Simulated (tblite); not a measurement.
# C43H21: the cost of one run

Computed with tblite 0.8.0 and PySCF 2.14.0 and routines of our own; the level stands in each step. Atoms count from 0.

### Step 1. The system as given

64 atoms, charge 0, multiplicity 2; geometry from: force field, distance geometry or constructed start.

### Step 2. Optimising the geometry with GFN2-xTB

What the job is given:

```
{"job": {"kind": "relax", "xc": "GFN2-xTB", "basis": "xTB"}, "charge": 0, "multiplicity": 2}
C      7.343300    -0.939100     0.591900
C      8.397500     0.037200     0.513300
C      8.119600     1.307300     0.220400
C      6.716300     1.727400    -0.039600
C      6.461800     3.036800    -0.413400
C      5.163100     3.414500    -0.722400
C      4.122500     2.495000    -0.586600
C      4.303000     1.168100    -0.105700
C      5.652600     0.783100     0.085900
C      5.935500    -0.552000     0.372300
C      4.922900    -1.505100     0.373200
C      3.558900    -1.176600     0.198800
C      2.550100    -2.190500     0.118000
C      2.848600    -3.581000     0.044200
C      1.856500    -4.548800    -0.073900
C      0.530400    -4.169700    -0.124000
C      0.187900    -2.815800    -0.059100
C     -1.162400    -2.464000    -0.094100
C     -1.594500    -1.128400     0.023900
C     -3.042000    -0.766700     0.011400
C     -4.068900    -1.721600    -0.175600
C     -5.430100    -1.390400    -0.186500
C     -6.417300    -2.365500    -0.362200
C     -7.774900    -2.029300    -0.377100
C     -8.147500    -0.693400    -0.200200
C     -7.184700     0.299500    -0.016200
C     -7.543900     1.640600     0.153400
C     -6.570200     2.619000     0.331200
C     -5.209000     2.281000     0.336900
C     -4.237100     3.262400     0.511900
C     -2.881900     2.922800     0.514900
C     -2.449200     1.592300     0.363000
C     -1.005000     1.218600     0.367600
C      0.002800     2.156000     0.614600
C      1.351300     1.812700     0.562300
C      1.805500     0.523200     0.243200
C      3.213000     0.198600     0.105900
C      0.795800    -0.467200     0.149200
C      1.187400    -1.825300     0.054700
C     -0.612500    -0.121400     0.174800
C     -3.425000     0.581400     0.186100
C     -4.802200     0.931300     0.175000
C     -5.800600    -0.049000    -0.013500
H      7.586100    -1.969800     0.811500
H      9.415200    -0.287400     0.708500
H      8.896700     2.057300     0.150700
H      7.271900     3.757900    -0.522700
H      4.959000     4.422400    -1.076900
H      3.146400     2.829100    -0.922000
H      5.230200    -2.532000     0.545200
H      3.868400    -3.951800     0.063200
H      2.136200    -5.603300    -0.129700
H     -0.232000    -4.939400    -0.222000
H     -1.885500    -3.267700    -0.191400
H     -3.820800    -2.773000    -0.324000
H     -6.147000    -3.410700    -0.506500
H     -8.521300    -2.797300    -0.519200
H     -9.203000    -0.435300    -0.210600
H     -8.591800     1.930500     0.155100
H     -6.884200     3.654100     0.458500
H     -4.522200     4.306600     0.635200
H     -2.180900     3.741000     0.639200
H     -0.223000     3.190500     0.858000
H      2.049600     2.596200     0.851500
```

Launch:

```sh
> OMP_NUM_THREADS=2 python large_run.py task.json out
```

The driver reads the jobs from task.json and runs them one after another.

Q: Estimate the wall time and peak memory of this first job on 2 threads of Intel Xeon at 2.50GHz, shared host.

About 27 s, with a peak of 0.19 GiB.
